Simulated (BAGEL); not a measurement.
**UHF/3-21G (density fitting with qzvpp-jkfit) run of GeNH3 (SMILES [N][GeH3])**

Aim: the energy change on altering one bond length of GeNH3 at UHF/3-21G (density fitting with qzvpp-jkfit), from 2 runs. 

Program for the calculation: BAGEL 1.2.2.

6 further runs of the same task are left out: 6 that didn't finish.

### Step 1. The system as given

The species is GeNH3 (5 atoms), meant as a triplet with charge 0. As SMILES, `[N][GeH3]`. The shape comes from GFN2-xTB, which is rough for such elements, and wasn't checked as a minimum.

Bond lengths: N1–Ge2 1.735 Å, Ge2–H3 1.504 Å, Ge2–H4 1.504 Å, Ge2–H5 1.504 Å. Angles: N1–Ge2–H3 111.9°, N1–Ge2–H4 111.9°, N1–Ge2–H5 111.9°, H3–Ge2–H4 106.9°, H3–Ge2–H5 106.9°, H4–Ge2–H5 106.9°.

### Step 2. A single-point energy at UHF/3-21G (density fitting with qzvpp-jkfit)

Input file input.json:

```json
{ "bagel" : [

{
  "title" : "molecule",
  "basis" : "3-21g",
  "df_basis" : "qzvpp-jkfit",
  "angstrom" : true,
  "geometry" : [
    { "atom" : "N", "xyz" : [   -0.957900,    0.020900,    1.433700 ] },
    { "atom" : "Ge", "xyz" : [    0.005750,   -0.000130,   -0.008750 ] },
    { "atom" : "H", "xyz" : [   -0.726050,    0.592710,   -1.180850 ] },
    { "atom" : "H", "xyz" : [    0.400050,   -1.397520,   -0.399400 ] },
    { "atom" : "H", "xyz" : [    1.278160,    0.784040,    0.155290 ] }
  ]
},
{
  "title" : "uhf",
  "nopen" : 2
},
{
  "title" : "print",
  "file" : "orbitals.molden",
  "orbitals" : true
}

]}
```

The run is started by

```bash
$ BAGEL_NUM_THREADS=1 BAGEL input.json > input.out
```

The program printed:

```text
* using 1 threads per process

  ===============================================================
  ===============================================================

  *** Geometry ***

  { "atom" : "N", "xyz" : [     -1.810169,      0.039495,      2.709300 ] },
  { "atom" : "Ge", "xyz" : [      0.010866,     -0.000246,     -0.016535 ] },
  { "atom" : "H", "xyz" : [     -1.372036,      1.120060,     -2.231483 ] },
  { "atom" : "H", "xyz" : [      0.755985,     -2.640930,     -0.754757 ] },
  { "atom" : "H", "xyz" : [      2.415372,      1.481621,      0.293456 ] },

  Number of auxiliary basis functions:      397

  Since a DF basis is specified, we compute 2- and 3-index integrals:
    o Being stored without compression. Storage requirement is 0.004 GB

  Number of basis functions:       37
  Number of electrons      :       42

    * METHOD: MOLECULE                             0.08

  *** Open-shell HF ***

  === Nuclear Repulsion ===
   106.9059123773

      * DIIS with orbital gradients will be used.

  === UHF iteration (3-21g) ===
      0      -2120.97573402          0.05031997           0.03
      1      -2121.09371651          0.02301025           0.03
      2      -2121.12665600          0.01020137           0.03
      3      -2121.13195179          0.00236149           0.03
      4      -2121.13316973          0.00020171           0.03
      5      -2121.13325576          0.00008687           0.03
      6      -2121.13329124          0.00003255           0.03
      7      -2121.13330216          0.00001010           0.03
      8      -2121.13330289          0.00000325           0.03
      9      -2121.13330295          0.00000102           0.03
     10      -2121.13330296          0.00000049           0.03
     11      -2121.13330296          0.00000009           0.03
     12      -2121.13330296          0.00000003           0.03
     13      -2121.13330296          0.00000002           0.03
     14      -2121.13330296          0.00000002           0.03
     15      -2121.13330296          0.00000001           0.03
    * SCF iteration converged.

    * S^2 (UHF) is 2.0144

    * Permanent dipole moment:
           (   -0.335082,     0.007314,     0.501946) a.u.

    * METHOD: UHF                                  0.52

    * METHOD: PRINT                                0.00

  ===============================================================
```

It took 0.76 s on 1 thread of Arm Neoverse V2, shared host; peak memory 0.081 GiB.

### Step 3. The distorted shape

Input file job.json:

```json
{ "bagel": [

{
  "title": "molecule",
  "basis": "3-21g",
  "df_basis": "qzvpp-jkfit",
  "angstrom": true,
  "geometry": [
    { "atom": "N", "xyz": [   -0.591999,   -0.275521,    2.019752 ] },
    { "atom": "Ge", "xyz": [    0.371651,   -0.296551,    0.577302 ] },
    { "atom": "H", "xyz": [   -0.726050,    0.592710,   -1.180850 ] },
    { "atom": "H", "xyz": [    0.765951,   -1.693941,    0.186652 ] },
    { "atom": "H", "xyz": [    1.644061,    0.487619,    0.741342 ] }
  ]
},
{ "title": "uhf", "nopen": 2 },
{ "title": "print", "file": "orbitals.molden", "orbitals": true }

]}
```

The run is started by

```bash
$ BAGEL_NUM_THREADS=1 BAGEL job.json > job.out
```

The program printed:

```text
* using 1 threads per process

  ===============================================================
  ===============================================================

  *** Geometry ***

  { "atom" : "N", "xyz" : [     -1.118716,     -0.520659,      3.816778 ] },
  { "atom" : "Ge", "xyz" : [      0.702319,     -0.560400,      1.090943 ] },
  { "atom" : "H", "xyz" : [     -1.372036,      1.120060,     -2.231483 ] },
  { "atom" : "H", "xyz" : [      1.447438,     -3.201085,      0.352721 ] },
  { "atom" : "H", "xyz" : [      3.106825,      0.921466,      1.400933 ] },

  Number of auxiliary basis functions:      397

  Since a DF basis is specified, we compute 2- and 3-index integrals:
    o Being stored without compression. Storage requirement is 0.004 GB

  Number of basis functions:       37
  Number of electrons      :       42

    * METHOD: MOLECULE                             0.09

  *** Open-shell HF ***

  === Nuclear Repulsion ===
   102.7976699859

      * DIIS with orbital gradients will be used.

  === UHF iteration (3-21g) ===
      0      -2120.79305468          0.06812801           0.03
      1      -2120.89568498          0.05384440           0.03
      2      -2120.99078197          0.04031322           0.03
      3      -2121.05947210          0.00516528           0.03
      4      -2121.07058683          0.00165963           0.03
      5      -2121.07226634          0.00040362           0.03
      6      -2121.07238830          0.00017597           0.03
      7      -2121.07245195          0.00010765           0.03
      8      -2121.07246947          0.00005110           0.03
      9      -2121.07247705          0.00002015           0.03
     10      -2121.07247874          0.00000758           0.03
     11      -2121.07247901          0.00000354           0.03
     12      -2121.07247907          0.00000193           0.03
     13      -2121.07247908          0.00000140           0.03
     14      -2121.07247908          0.00000088           0.03
     15      -2121.07247908          0.00000041           0.03
     16      -2121.07247908          0.00000022           0.03
     17      -2121.07247908          0.00000010           0.03
     18      -2121.07247908          0.00000005           0.03
     19      -2121.07247908          0.00000003           0.03
     20      -2121.07247908          0.00000002           0.03
     21      -2121.07247908          0.00000002           0.03
     22      -2121.07247908          0.00000001           0.03
    * SCF iteration converged.

    * S^2 (UHF) is 2.2969

    * Permanent dipole moment:
           (   -0.490824,     0.097439,     0.393904) a.u.

    * METHOD: UHF                                  0.71

    * METHOD: PRINT                                0.00

  ===============================================================
```

It took 0.97 s on 1 thread of Arm Neoverse V2, shared host; peak memory 0.081 GiB.

### Step 4. Summary of results

At UHF/3-21G (density fitting with qzvpp-jkfit):

| quantity | value |
| --- | --- |
| first shape: total energy | -2121.13330 Eh |
| first shape: dipole moment | 1.53 D |
| first shape: ⟨S²⟩ | 2.014 |
| distorted shape: total energy | -2121.07248 Eh |
| distorted shape: dipole moment | 1.62 D |
| distorted shape: ⟨S²⟩ | 2.297 |
| energy change with the Ge2–H3 bond stretched from 1.504 to 2.255 Å | 1.655 eV |

In words: With the Ge2–H3 bond stretched from 1.504 to 2.255 Å the energy rises by 1.66 eV (160 kJ/mol). The first shape isn't relaxed at this level, so the change isn't measured from a minimum. ⟨S²⟩ (distorted shape) is 2.30 where a pure triplet has 2.00: the reference is spin-contaminated.
